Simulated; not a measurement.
# Ta3H8: properties of a relaxed candidate, part 2 of 4

Aim: for this structure of Ta3H8, compute bands, density of states and charges, tighten the relaxation, test it by its phonons and repeat the electronic structure at other levels of theory.

DFT PBE, scalar-relativistic, plane waves, PAW.

**4. A stricter relaxation, on the response runs' mesh and smearing**

File input.yaml:

```yaml
crystal:
  lattice:
    - [4.397528, 0.0, 0.0]
    - [0.0, 4.397528, 0.0]
    - [0.0, 0.0, 4.397528]
  atoms:
    - { symbol: Ta, position: [0.5, 0.0, 0.0] }
    - { symbol: Ta, position: [0.0, 0.5, 0.0] }
    - { symbol: Ta, position: [0.0, 0.0, 0.5] }
    - { symbol: H, position: [0.732821, 0.732821, 0.732821] }
    - { symbol: H, position: [0.267179, 0.267179, 0.732821] }
    - { symbol: H, position: [0.267179, 0.732821, 0.267179] }
    - { symbol: H, position: [0.732821, 0.267179, 0.267179] }
    - { symbol: H, position: [0.732821, 0.732821, 0.267179] }
    - { symbol: H, position: [0.267179, 0.267179, 0.267179] }
    - { symbol: H, position: [0.732821, 0.267179, 0.732821] }
    - { symbol: H, position: [0.267179, 0.732821, 0.732821] }
basis:
  ecutwfc: 420
kpoints:
  mp_grid: { grid: [8, 8, 8] }
hamiltonian:
  xc: pbe
scf:
  occupations: { method: fermi_dirac, width: 0.15 }
output:
  forces: true
  stress: true
  eigenvalues: true
relax:
  adjacent_minimum: "off"
  f_tol: 0.001
  max_steps: 60
  cell: { stress_tol: 0.01 }
```

Command:

```
> dft run input.yaml --threads 4 --pin off --max-ram 8192MiB --backend cpu --events-out ev --progress --plain --runs-dir out
```

The log of the run:

```text
Warning: RAYON_NUM_THREADS=4 ignored (pool sized by the plan → 4); use --threads N
band count auto-derived: 36 (N_el = 47.0; filled up to band 24; 35 by the electrons, moments and atoms)
Engine: dft, x86_64-unknown-linux-gnu
Pseudopotentials: kind: paw
Pseudopotential: Ta, paw, valence charge 13, recommended cutoff 420 eV (normal), Ta.paw
Pseudopotential: H, paw, valence charge 1, recommended cutoff 420 eV (normal), H.paw
Functional definition: PBE
  parameter kappa = 0.804
  parameter beta = 0.06672455060314922
  exchange = pbe_x(kappa = kappa, mu = beta*pi^2/3)
  correlation = pbe_c(beta = beta)
Crystal: 11 atoms, lattice volume = 85.041 Å³
Basis set: ecut = 420 eV, 1647 PW (Γ), exchange–correlation on 60×60×60 points (8 copies of the dense FFT grid, shifted against one another)
Bands: 36, of which v1, the nominal top of the filled ones, is band 24 counted from 1 (23 counted from 0)
Symmetry: 48 space group operations
Space group: Pm-3m (ITA 221), of the structure as read, at distance tolerance 4.4e-5 Å
k-points: 35 of 512
Non-local potential: Ta, projectors of the file, l = 0: 3, l = 1: 2, l = 2: 2, l = 3: 1
Non-local potential: H, projectors of the file, l = 0: 2, l = 1: 1
PAW form: soft (Blöchl's): semilocal exchange-correlation on the pseudo side does not see the compensation charge
PAW one-centre angular grid: Ta, 590 points (default); XC on 64 Gauss nodes
PAW one-centre angular grid: H, 110 points (default); XC on 64 Gauss nodes
Initial density: superposition of atomic densities (neutral atoms: chi_scale 0, normalization atom), corrected by the library's trained network
Initial wavefunctions: pseudopotential atomic-orbital guess
Functional: x = pbe(κ = 0.804, μ = 0.2195149727645171), c = pbe(β = 0.06672455060314922)
SCF iter   1: F=—  HF=-29924.992759 eV  |F-HF|=—  |Δ(HF+E_count)|=         —  Δρ=7.37e-3  dr2=3.12e-2  ethr=1.77e-3  ⟨swp⟩=5.5  Hψ=5474  notcnv=0  defer=3
preconditioner: auto → Kerker (q_TF=auto, 2.472 Å⁻¹)  [metal: Δε(μ)=0.030 eV  Ē_g=8.799 eV  σ=0.150 eV  W_gap=0.05  n_scr=18 (ndim 8)  ℏωp=19.3 eV  f_vac=0.005  D(μ)=2.84/eV (n_scr^D=18)]
SCF iter   2: F=—  HF=-29924.991582 eV  |F-HF|=—  |Δ(HF+E_count)|=   1.18e-3  Δρ=4.40e-3  dr2=1.26e-2  ethr=6.63e-5  ⟨swp⟩=1.0  Hψ=1540  notcnv=0  defer=3
SCF iter   3: F=—  HF=-29924.990085 eV  |F-HF|=—  |Δ(HF+E_count)|=   1.50e-3  Δρ=4.79e-4  dr2=2.03e-4  ethr=2.68e-5  ⟨swp⟩=2.2  Hψ=1545  notcnv=0  defer=3
SCF iter   4: F=—  HF=-29924.990112 eV  |F-HF|=—  |Δ(HF+E_count)|=   2.63e-5  Δρ=1.19e-4  dr2=1.34e-5  ethr=4.32e-7  ⟨swp⟩=2.2  Hψ=1729  notcnv=0  defer=3
SCF iter   5: F=—  HF=-29924.990176 eV  |F-HF|=—  |Δ(HF+E_count)|=   6.47e-5  Δρ=3.16e-5  dr2=8.78e-7  ethr=2.86e-8  ⟨swp⟩=2.1  Hψ=1626  notcnv=0  defer=3
SCF iter   6: F=-29924.990177 eV  HF=-29924.990177 eV  |F-HF|=4.42e-8  |Δ(HF+E_count)|=   1.12e-6  Δρ=6.21e-6  dr2=7.09e-8  ethr=2.13e-10  ⟨swp⟩=9.8  Hψ=5186  notcnv=0
SCF 1 converged in 6 iterations: F = -29924.990177 eV  dr2 = 7.09e-8
relax step   1: F+E_penalty+E_count = -29924.99017744 eV  Δ(F+E_penalty+E_count) = +0.000e0 eV  max|allowed force component| = 4.297e-3 eV/Å  Δτ_max = 0.0000 Å  P = +0.235 GPa  Ω = 85.041 Å³  (6 SCF iters, dr2 threshold 1.00e-7 eV, accepted)
Crystal: 11 atoms, lattice volume = 85.333 Å³
Basis set: ecut = 420 eV, 1743 PW (Γ), exchange–correlation on 60×60×60 points (8 copies of the dense FFT grid, shifted against one another)
Initial density: handed on by an earlier stage of this run
Initial wavefunctions: those handed on with the density
iter 1 solved again at ethr=2.20e-7 eV; its pass at ethr=3.10e-3 eV (dr2=1.04e-4 eV) is discarded
SCF iter   1: F=—  HF=-29924.989556 eV  |F-HF|=—  |Δ(HF+E_count)|=         —  Δρ=3.79e-4  dr2=9.37e-5  ethr=2.20e-7  ⟨swp⟩=2.0  Hψ=5173  notcnv=0
preconditioner: auto → Kerker (q_TF=auto, 2.470 Å⁻¹)  [metal: Δε(μ)=0.069 eV  Ē_g=8.775 eV  σ=0.150 eV  W_gap=0.11  n_scr=18 (ndim 8)  ℏωp=19.3 eV  f_vac=0.006  D(μ)=2.82/eV (n_scr^D=18)]
SCF iter   2: F=—  HF=-29924.989597 eV  |F-HF|=—  |Δ(HF+E_count)|=   4.06e-5  Δρ=2.27e-4  dr2=3.91e-5  ethr=1.99e-7  ⟨swp⟩=1.0  Hψ=1260  notcnv=0
SCF iter   3: F=—  HF=-29924.989585 eV  |F-HF|=—  |Δ(HF+E_count)|=   1.17e-5  Δρ=3.28e-5  dr2=2.27e-6  ethr=8.31e-8  ⟨swp⟩=2.0  Hψ=1458  notcnv=0
SCF iter   4: F=—  HF=-29924.989586 eV  |F-HF|=—  |Δ(HF+E_count)|=   4.14e-7  Δρ=1.55e-5  dr2=2.23e-7  ethr=4.82e-9  ⟨swp⟩=2.0  Hψ=1609  notcnv=0
iter 5 did not close the SCF: its close was put off for the readings that it lacked (scf_convergence_deferred on its scf_iter line)
SCF iter   5: F=-29924.989586 eV  HF=-29924.989586 eV  |F-HF|=1.28e-8  |Δ(HF+E_count)|=   5.75e-8  Δρ=3.72e-6  dr2=1.47e-8  ethr=4.74e-10  ⟨swp⟩=2.0  Hψ=1717  notcnv=0
SCF iter   6: F=-29924.989586 eV  HF=-29924.989586 eV  |F-HF|=1.16e-9  |Δ(HF+E_count)|=   1.57e-8  Δρ=1.06e-6  dr2=9.89e-10  ethr=3.13e-11  ⟨swp⟩=2.3  Hψ=3844  notcnv=0
SCF 2 converged in 6 iterations: F = -29924.989586 eV  dr2 = 9.89e-10
relax step   2: F+E_penalty+E_count = -29924.98958574 eV  Δ(F+E_penalty+E_count) = +5.917e-4 eV  max|allowed force component| = 3.624e-3 eV/Å  Δτ_max = 0.0004 Å  P = -0.376 GPa  Ω = 85.333 Å³  energy of the carried Pulay correction = -4.635e-4 eV  (6 SCF iters, dr2 threshold 1.38e-7 eV, rejected (line search))
Crystal: 11 atoms, lattice volume = 85.108 Å³
iter 1 solved again at ethr=9.88e-8 eV; its pass at ethr=3.10e-3 eV (dr2=4.65e-5 eV) is discarded
SCF iter   1: F=—  HF=-29924.990093 eV  |F-HF|=—  |Δ(HF+E_count)|=         —  Δρ=2.83e-4  dr2=4.10e-5  ethr=9.88e-8  ⟨swp⟩=2.5  Hψ=5217  notcnv=0
preconditioner: auto → Kerker (q_TF=auto, 2.471 Å⁻¹)  [metal: Δε(μ)=0.072 eV  Ē_g=8.793 eV  σ=0.150 eV  W_gap=0.12  n_scr=18 (ndim 8)  ℏωp=19.3 eV  f_vac=0.006  D(μ)=2.81/eV (n_scr^D=18)]
SCF iter   2: F=—  HF=-29924.990150 eV  |F-HF|=—  |Δ(HF+E_count)|=   5.76e-5  Δρ=1.69e-4  dr2=1.65e-5  ethr=8.73e-8  ⟨swp⟩=1.0  Hψ=1260  notcnv=0
SCF iter   3: F=—  HF=-29924.990152 eV  |F-HF|=—  |Δ(HF+E_count)|=   1.95e-6  Δρ=2.36e-5  dr2=1.05e-6  ethr=3.51e-8  ⟨swp⟩=2.1  Hψ=1419  notcnv=0
SCF iter   4: F=—  HF=-29924.990152 eV  |F-HF|=—  |Δ(HF+E_count)|=   8.02e-7  Δρ=7.94e-6  dr2=1.07e-7  ethr=2.22e-9  ⟨swp⟩=2.0  Hψ=1620  notcnv=0
SCF iter   5: F=—  HF=-29924.990152 eV  |F-HF|=—  |Δ(HF+E_count)|=   2.80e-8  Δρ=2.99e-6  dr2=1.16e-8  ethr=2.28e-10  ⟨swp⟩=2.0  Hψ=1658  notcnv=0
SCF iter   6: F=—  HF=-29924.990152 eV  |F-HF|=—  |Δ(HF+E_count)|=   2.30e-9  Δρ=6.81e-7  dr2=3.60e-10  ethr=2.46e-11  ⟨swp⟩=2.0  Hψ=1723  notcnv=0
SCF iter   7: F=—  HF=-29924.990152 eV  |F-HF|=—  |Δ(HF+E_count)|=  9.82e-11  Δρ=1.59e-7  dr2=2.63e-11  ethr=1.00e-12  ⟨swp⟩=2.2  Hψ=1665  notcnv=0
SCF iter   8: F=-29924.990152 eV  HF=-29924.990152 eV  |F-HF|=0.00e0  |Δ(HF+E_count)|=  1.46e-11  Δρ=2.20e-8  dr2=4.44e-13  ethr=1.00e-12  ⟨swp⟩=5.9  Hψ=4707  notcnv=0
SCF 3 converged in 8 iterations: F = -29924.990152 eV  dr2 = 4.44e-13
relax step   3: F+E_penalty+E_count = -29924.99015159 eV  Δ(F+E_penalty+E_count) = +2.585e-5 eV  max|allowed force component| = 1.880e-3 eV/Å  Δτ_max = 0.0018 Å  P = +0.005 GPa  Ω = 85.108 Å³  energy of the carried Pulay correction = -1.065e-4 eV  (8 SCF iters, accepted)
Crystal: 11 atoms, lattice volume = 85.169 Å³
iter 1 solved again at ethr=2.86e-8 eV; its pass at ethr=3.10e-3 eV (dr2=1.35e-5 eV) is discarded
SCF iter   1: F=—  HF=-29924.990000 eV  |F-HF|=—  |Δ(HF+E_count)|=         —  Δρ=1.76e-4  dr2=1.32e-5  ethr=2.86e-8  ⟨swp⟩=2.0  Hψ=5167  notcnv=0
preconditioner: auto → Kerker (q_TF=auto, 2.471 Å⁻¹)  [metal: Δε(μ)=0.070 eV  Ē_g=8.790 eV  σ=0.150 eV  W_gap=0.12  n_scr=18 (ndim 8)  ℏωp=19.3 eV  f_vac=0.006  D(μ)=2.81/eV (n_scr^D=18)]
SCF iter   2: F=—  HF=-29924.990062 eV  |F-HF|=—  |Δ(HF+E_count)|=   6.24e-5  Δρ=1.04e-4  dr2=4.76e-6  ethr=2.81e-8  ⟨swp⟩=1.0  Hψ=1260  notcnv=0
SCF iter   3: F=—  HF=-29924.990061 eV  |F-HF|=—  |Δ(HF+E_count)|=   1.25e-6  Δρ=8.54e-6  dr2=4.71e-8  ethr=1.01e-8  ⟨swp⟩=2.1  Hψ=1440  notcnv=0
SCF iter   4: F=—  HF=-29924.990061 eV  |F-HF|=—  |Δ(HF+E_count)|=   4.17e-7  Δρ=1.92e-6  dr2=4.15e-9  ethr=1.00e-10  ⟨swp⟩=2.0  Hψ=1697  notcnv=0
SCF iter   5: F=—  HF=-29924.990061 eV  |F-HF|=—  |Δ(HF+E_count)|=   1.21e-8  Δρ=7.21e-7  dr2=1.03e-9  ethr=8.82e-12  ⟨swp⟩=2.0  Hψ=1701  notcnv=0
SCF iter   6: F=-29924.990061 eV  HF=-29924.990061 eV  |F-HF|=1.46e-11  |Δ(HF+E_count)|=  5.09e-10  Δρ=2.33e-7  dr2=7.55e-11  ethr=1.00e-12  ⟨swp⟩=3.1  Hψ=4267  notcnv=0
SCF 4 converged in 6 iterations: F = -29924.990061 eV  dr2 = 7.55e-11
relax step   4: F+E_penalty+E_count = -29924.99006071 eV  Δ(F+E_penalty+E_count) = +9.088e-5 eV  max|allowed force component| = 6.852e-4 eV/Å  Δτ_max = 0.0016 Å  P = -0.038 GPa  Ω = 85.169 Å³  energy of the carried Pulay correction = -2.039e-4 eV  (6 SCF iters, dr2 threshold 2.21e-10 eV, accepted)
Crystal: 11 atoms, lattice volume = 85.135 Å³
iter 1 solved again at ethr=4.40e-9 eV; its pass at ethr=3.10e-3 eV (dr2=2.07e-6 eV) is discarded
SCF iter   1: F=—  HF=-29924.990062 eV  |F-HF|=—  |Δ(HF+E_count)|=         —  Δρ=6.85e-5  dr2=1.96e-6  ethr=4.40e-9  ⟨swp⟩=2.1  Hψ=5168  notcnv=0
preconditioner: auto → Kerker (q_TF=auto, 2.471 Å⁻¹)  [metal: Δε(μ)=0.071 eV  Ē_g=8.792 eV  σ=0.150 eV  W_gap=0.12  n_scr=18 (ndim 8)  ℏωp=19.3 eV  f_vac=0.006  D(μ)=2.81/eV (n_scr^D=18)]
SCF iter   2: F=—  HF=-29924.990120 eV  |F-HF|=—  |Δ(HF+E_count)|=   5.81e-5  Δρ=4.02e-5  dr2=7.07e-7  ethr=4.17e-9  ⟨swp⟩=1.0  Hψ=1260  notcnv=0
SCF iter   3: F=—  HF=-29924.990121 eV  |F-HF|=—  |Δ(HF+E_count)|=   1.51e-7  Δρ=3.94e-6  dr2=1.60e-8  ethr=1.50e-9  ⟨swp⟩=2.0  Hψ=1362  notcnv=0
iter 4 did not close the SCF: its close was put off for the readings that it lacked (scf_convergence_deferred on its scf_iter line)
SCF iter   4: F=-29924.990121 eV  HF=-29924.990121 eV  |F-HF|=1.50e-9  |Δ(HF+E_count)|=   2.76e-8  Δρ=9.94e-7  dr2=1.76e-9  ethr=3.40e-11  ⟨swp⟩=2.0  Hψ=1662  notcnv=0
iter 5 did not close the SCF: its close was put off for the readings that it lacked (scf_convergence_deferred on its scf_iter line)
SCF iter   5: F=-29924.990121 eV  HF=-29924.990121 eV  |F-HF|=1.46e-11  |Δ(HF+E_count)|=   2.15e-9  Δρ=4.52e-7  dr2=3.56e-10  ethr=3.74e-12  ⟨swp⟩=2.0  Hψ=1689  notcnv=0
SCF iter   6: F=-29924.990121 eV  HF=-29924.990121 eV  |F-HF|=3.64e-12  |Δ(HF+E_count)|=  9.82e-11  Δρ=1.24e-7  dr2=1.10e-11  ethr=1.00e-12  ⟨swp⟩=2.0  Hψ=3470  notcnv=0
SCF 5 converged in 6 iterations: F = -29924.990121 eV  dr2 = 1.10e-11
relax step   5: F+E_penalty+E_count = -29924.99012061 eV  Δ(F+E_penalty+E_count) = -5.990e-5 eV  max|allowed force component| = 2.139e-6 eV/Å  Δτ_max = 0.0006 Å  P = -0.000 GPa  Ω = 85.135 Å³  energy of the carried Pulay correction = -1.506e-4 eV  (6 SCF iters, dr2 threshold 3.58e-9 eV, accepted)
Initial wavefunctions: pseudopotential atomic-orbital guess (no wavefunctions were taken with the density)
iter 1 solved again at ethr=1.90e-8 eV; its pass at ethr=3.10e-3 eV (dr2=8.92e-6 eV) is discarded
SCF iter   1: F=—  HF=-29924.990049 eV  |F-HF|=—  |Δ(HF+E_count)|=         —  Δρ=1.67e-4  dr2=4.90e-7  ethr=1.90e-8  ⟨swp⟩=4.0  Hψ=9102  notcnv=0
SCF iter   2: F=—  HF=-29924.990224 eV  |F-HF|=—  |Δ(HF+E_count)|=   1.75e-4  Δρ=8.47e-5  dr2=1.26e-7  ethr=1.04e-9  ⟨swp⟩=2.0  Hψ=1398  notcnv=0
SCF iter   3: F=—  HF=-29924.990271 eV  |F-HF|=—  |Δ(HF+E_count)|=   4.77e-5  Δρ=3.48e-7  dr2=3.11e-11  ethr=2.68e-10  ⟨swp⟩=2.0  Hψ=1556  notcnv=0
SCF iter   4: F=—  HF=-29924.990271 eV  |F-HF|=—  |Δ(HF+E_count)|=  7.71e-10  Δρ=1.38e-7  dr2=1.21e-11  ethr=1.00e-12  ⟨swp⟩=2.0  Hψ=1738  notcnv=0
iter 5 did not close the SCF: its close was put off for the readings that it lacked (scf_convergence_deferred on its scf_iter line)
SCF iter   5: F=-29924.990271 eV  HF=-29924.990271 eV  |F-HF|=1.82e-11  |Δ(HF+E_count)|=  1.64e-10  Δρ=3.62e-8  dr2=1.95e-12  ethr=1.00e-12  ⟨swp⟩=2.0  Hψ=1442  notcnv=0
iter 6 did not close the SCF: its close was put off for the readings that it lacked (scf_convergence_deferred on its scf_iter line)
SCF iter   6: F=-29924.990271 eV  HF=-29924.990271 eV  |F-HF|=7.28e-12  |Δ(HF+E_count)|=  7.28e-12  Δρ=1.72e-8  dr2=3.60e-13  ethr=1.00e-12  ⟨swp⟩=1.0  Hψ=1260  notcnv=0
iter 7 did not close the SCF: its close was put off for the readings that it lacked (scf_convergence_deferred on its scf_iter line)
SCF iter   7: F=-29924.990271 eV  HF=-29924.990271 eV  |F-HF|=1.09e-11  |Δ(HF+E_count)|=  2.91e-11  Δρ=3.41e-9  dr2=7.74e-15  ethr=1.00e-12  ⟨swp⟩=1.0  Hψ=1260  notcnv=0
iter 8 did not close the SCF: its close was put off for the readings that it lacked (scf_convergence_deferred on its scf_iter line)
SCF iter   8: F=-29924.990271 eV  HF=-29924.990271 eV  |F-HF|=3.64e-12  |Δ(HF+E_count)|=  2.55e-11  Δρ=7.33e-10  dr2=8.62e-16  ethr=1.00e-12  ⟨swp⟩=1.0  Hψ=1260  notcnv=0
SCF iter   9: F=-29924.990271 eV  HF=-29924.990271 eV  |F-HF|=1.82e-11  |Δ(HF+E_count)|=  7.28e-12  Δρ=2.50e-10  dr2=1.36e-16  ethr=1.00e-12  ⟨swp⟩=2.3  Hψ=3228  notcnv=0
SCF 6 converged in 9 iterations: F = -29924.990271 eV  dr2 = 1.36e-16
relax step   6: F+E_penalty+E_count = -29924.99027131 eV  Δ(F+E_penalty+E_count) = -1.507e-4 eV  max|allowed force component| = 5.824e-6 eV/Å  Δτ_max = 0.0000 Å  P = +0.001 GPa  Ω = 85.135 Å³  stress off target by 1.12e-3 GPa  SCF on the basis re-selected at this cell (its energy is not comparable with the rows above)  (9 SCF iters)
basis re-selected at this cell: Δ(F+E_penalty+E_count) = -1.507e-4 eV, ΔP = +0.001 GPa vs the last step (what re-selecting the basis moved, of the pressure what is left beyond the Pulay correction that the steps carried, after the strain that the cell walked since its last selection, with what the two solves' SCF thresholds leave and, on support functions, any second-order correction that the steps lacked; it is no measure of the basis error at this ecutwfc). This SCF's stress stands 1.12e-3 GPa from its target on what of the cell is left free (relax.cell.stress_tol is 1.00e-2 GPa) and its largest allowed force component is 5.82e-6 eV/Å (relax.f_tol is 1.00e-3 eV/Å): within both
SCF converged after 9 iterations
Free energy (F): -29924.990271 eV
Harris-Foulkes:  -29924.990271 eV  (|F-HF|=1.82e-11)
Internal energy: -29924.775063 eV  (E = F + TS)
E sigma→0 (E₀):  -29924.882667 eV
Entropy (-TS):   -0.215208 eV (-19.564 meV/atom)
Fermi energy:    13.241943 eV
--- Per-component energies (eV) ---
  E_band       = -539.958617
  E_kinetic    = 1211.376393
  E_local      = -2497.378072  (includes V_loc(G=0)·N_el)
  E_nonlocal   = 53.981468
  E_hartree    = 872.957205
  E_xc         = -729.714962
  E_vxc        = -708.510720  (∫ρ·V_xc dr)
  E_paw        = -25194.519593  (= ΣΔE_a)
  E_vpaw       = -345.332003  (= ΣTr[D̂ρ^β])
  E_aug_tail   = -0.010092  (compensation charges beyond the density's cutoff)
  E_ewald      = -3641.467409
  E_smearing   = -0.215208  (= −TS)
  E_closure    = -0.000000  (closes the sum)
  Σ components = -29924.990271   (vs F -29924.990271, Δ=0.00e0)
--- Forces (eV/Å), atoms counted from 1 ---
  atom   1  Ta     0.00000000    -0.00000000    -0.00000000
  atom   2  Ta     0.00000000     0.00000000     0.00000000
  atom   3  Ta     0.00000000    -0.00000000     0.00000000
  atom   4  H      0.00000582     0.00000582     0.00000582
  atom   5  H     -0.00000582    -0.00000582     0.00000582
  atom   6  H     -0.00000582     0.00000582    -0.00000582
  atom   7  H      0.00000582    -0.00000582    -0.00000582
  atom   8  H      0.00000582     0.00000582    -0.00000582
  atom   9  H     -0.00000582    -0.00000582    -0.00000582
  atom  10  H      0.00000582    -0.00000582     0.00000582
  atom  11  H     -0.00000582     0.00000582     0.00000582
  max |Σ_I F_I| component: 3.62e-19 eV/Å
--- Stress (GPa, compression-positive) ---
        0.001116      -0.000000      -0.000000
        0.000000       0.001116       0.000000
       -0.000000       0.000000       0.001116
  P = ⅓ Tr σ = 0.0011 GPa (0.011 kbar)
--- Band table (eV; the first three rows and the last of 35) ---
  k-point 0: bands = ["-55.4138", "-55.3595", "-55.3595", "-22.2307", "-22.2307", "-22.2307", "-21.8520", "-21.8520", "-21.8520", "-21.7108", "-21.7108", "-21.7108", "1.6805", "6.4138", "6.4138", "6.4138", "8.2507", "8.2507", "8.2507", "8.2572", "9.7012", "9.7012", "13.2999", "13.2999", "13.2999", "13.5013", "15.8993", "15.8993", "17.2356", "17.4016", "17.4016", "17.4016", "20.4344", "20.6548", "20.6548", "20.6548"]
  k-point 1: bands = ["-55.4119", "-55.3613", "-55.3594", "-22.2193", "-22.2193", "-22.2129", "-21.8566", "-21.8566", "-21.8530", "-21.7327", "-21.7184", "-21.7184", "1.8351", "6.4359", "6.4359", "6.5135", "7.4717", "8.2120", "8.2120", "8.5403", "9.8747", "10.1973", "11.9174", "13.3930", "13.3930", "15.0221", "15.5735", "15.8876", "16.8681", "17.1243", "17.1243", "17.4030", "19.2350", "20.5734", "20.8083", "20.8083"]
  k-point 2: bands = ["-55.4068", "-55.3664", "-55.3594", "-22.1887", "-22.1887", "-22.1612", "-21.8719", "-21.8719", "-21.8555", "-21.7939", "-21.7356", "-21.7356", "2.2871", "6.3313", "6.4892", "6.4892", "6.8016", "8.1235", "8.1235", "8.9158", "10.3744", "10.6243", "10.9714", "13.5957", "13.5957", "14.6953", "15.5675", "16.1855", "16.6917", "16.6917", "16.7204", "17.4063", "18.1630", "20.1704", "20.1704", "20.2095"]
  k-point 34: bands = ["-55.3774", "-55.3774", "-55.3774", "-22.4211", "-22.1351", "-22.1351", "-22.1351", "-21.7650", "-21.7650", "-21.6901", "-21.6901", "-21.6901", "4.5881", "5.0776", "5.0776", "5.0776", "8.1308", "8.1308", "8.1308", "8.8759", "12.1237", "12.1237", "12.1237", "13.4289", "13.4289", "13.4289", "14.4749", "14.4749", "17.0414", "17.0414", "17.0414", "18.4518", "19.0831", "19.0831", "19.0831", "19.4537"]
--- Relaxed structure (5 steps of the walk, 4 accepted, 1 SCFs on fresh bases) ---
  F+E_penalty+E_count = -29924.99027131 eV   max|allowed force component| = 5.824e-6 eV/Å   (the final SCF, on the basis selected at the relaxed cell)
  cell:  # Å, volume = 85.1353 Å³
    - [4.399161438894143, -6.620384183831123e-35, -3.009265538105056e-35]
    - [-6.620384183831123e-35, 4.399161438894143, 0.0]
    - [2.0061770254033702e-36, 0.0, 4.399161438894143]
  atoms:
    - { symbol: Ta, position: [0.5000000000000001, -2.7800030491111803e-36, -8.965385449490585e-21] }
    - { symbol: Ta, position: [-2.24134636237264e-21, 0.5000000000000001, -8.965385449490584e-21] }
    - { symbol: Ta, position: [-2.241346362372638e-21, -7.270777205367701e-37, 0.5000000000000001] }
    - { symbol: H, position: [0.7327149143617421, 0.7327149143617421, 0.7327149143617421] }
    - { symbol: H, position: [0.267285085638258, 0.267285085638258, 0.7327149143617421] }
    - { symbol: H, position: [0.267285085638258, 0.7327149143617421, 0.267285085638258] }
    - { symbol: H, position: [0.7327149143617421, 0.267285085638258, 0.267285085638258] }
    - { symbol: H, position: [0.7327149143617421, 0.7327149143617421, 0.267285085638258] }
    - { symbol: H, position: [0.267285085638258, 0.267285085638258, 0.267285085638258] }
    - { symbol: H, position: [0.7327149143617421, 0.267285085638258, 0.7327149143617421] }
    - { symbol: H, position: [0.267285085638258, 0.7327149143617421, 0.7327149143617421] }
```

Wall time 8.8 s (4 threads of Intel Xeon Platinum 8375C at 2.90GHz (Ice Lake), shared host); peak memory 0.51 GiB.

Relaxation path:

| step | E - E(step 1) (eV/cell) | largest force component (eV/Å) | pressure (GPa) | volume (Å³) |
| --- | --- | --- | --- | --- |
| 1 | 0.0000 | 0.0043 | 0.24 | 85.04 |
| 2 | 0.0006 | 0.0036 | -0.38 | 85.33 |
| 3 | 0.0000 | 0.0019 | 0.00 | 85.11 |
| 4 | 0.0001 | 0.0007 | -0.04 | 85.17 |
| 5 | 0.0001 | 0.0000 | 0.00 | 85.14 |
| 6 | -0.0001 | 0.0000 | 0.00 | 85.14 |

Step 1 is the start. Step 6 repeats the geometry before it on a plane-wave basis chosen anew for that cell, so its energy need not be comparable with the rows above. Step 2 was tried and not accepted.

|  | before | after | change |
| --- | --- | --- | --- |
| a (Å) | 4.398 | 4.399 | 0.0 % |
| b (Å) | 4.398 | 4.399 | 0.0 % |
| c (Å) | 4.398 | 4.399 | 0.0 % |
| volume (Å³/atom) | 7.73 | 7.74 | +0.1 % |
| shortest distance (Å) | 1.952 | 1.953 | +0.1 % |
| space group (0.01 Å) | Pm-3m | Pm-3m | same |

Forces and stress were held to the start's 48 operations: a distortion of lower symmetry was not tested.

[end of part 2 of 4]
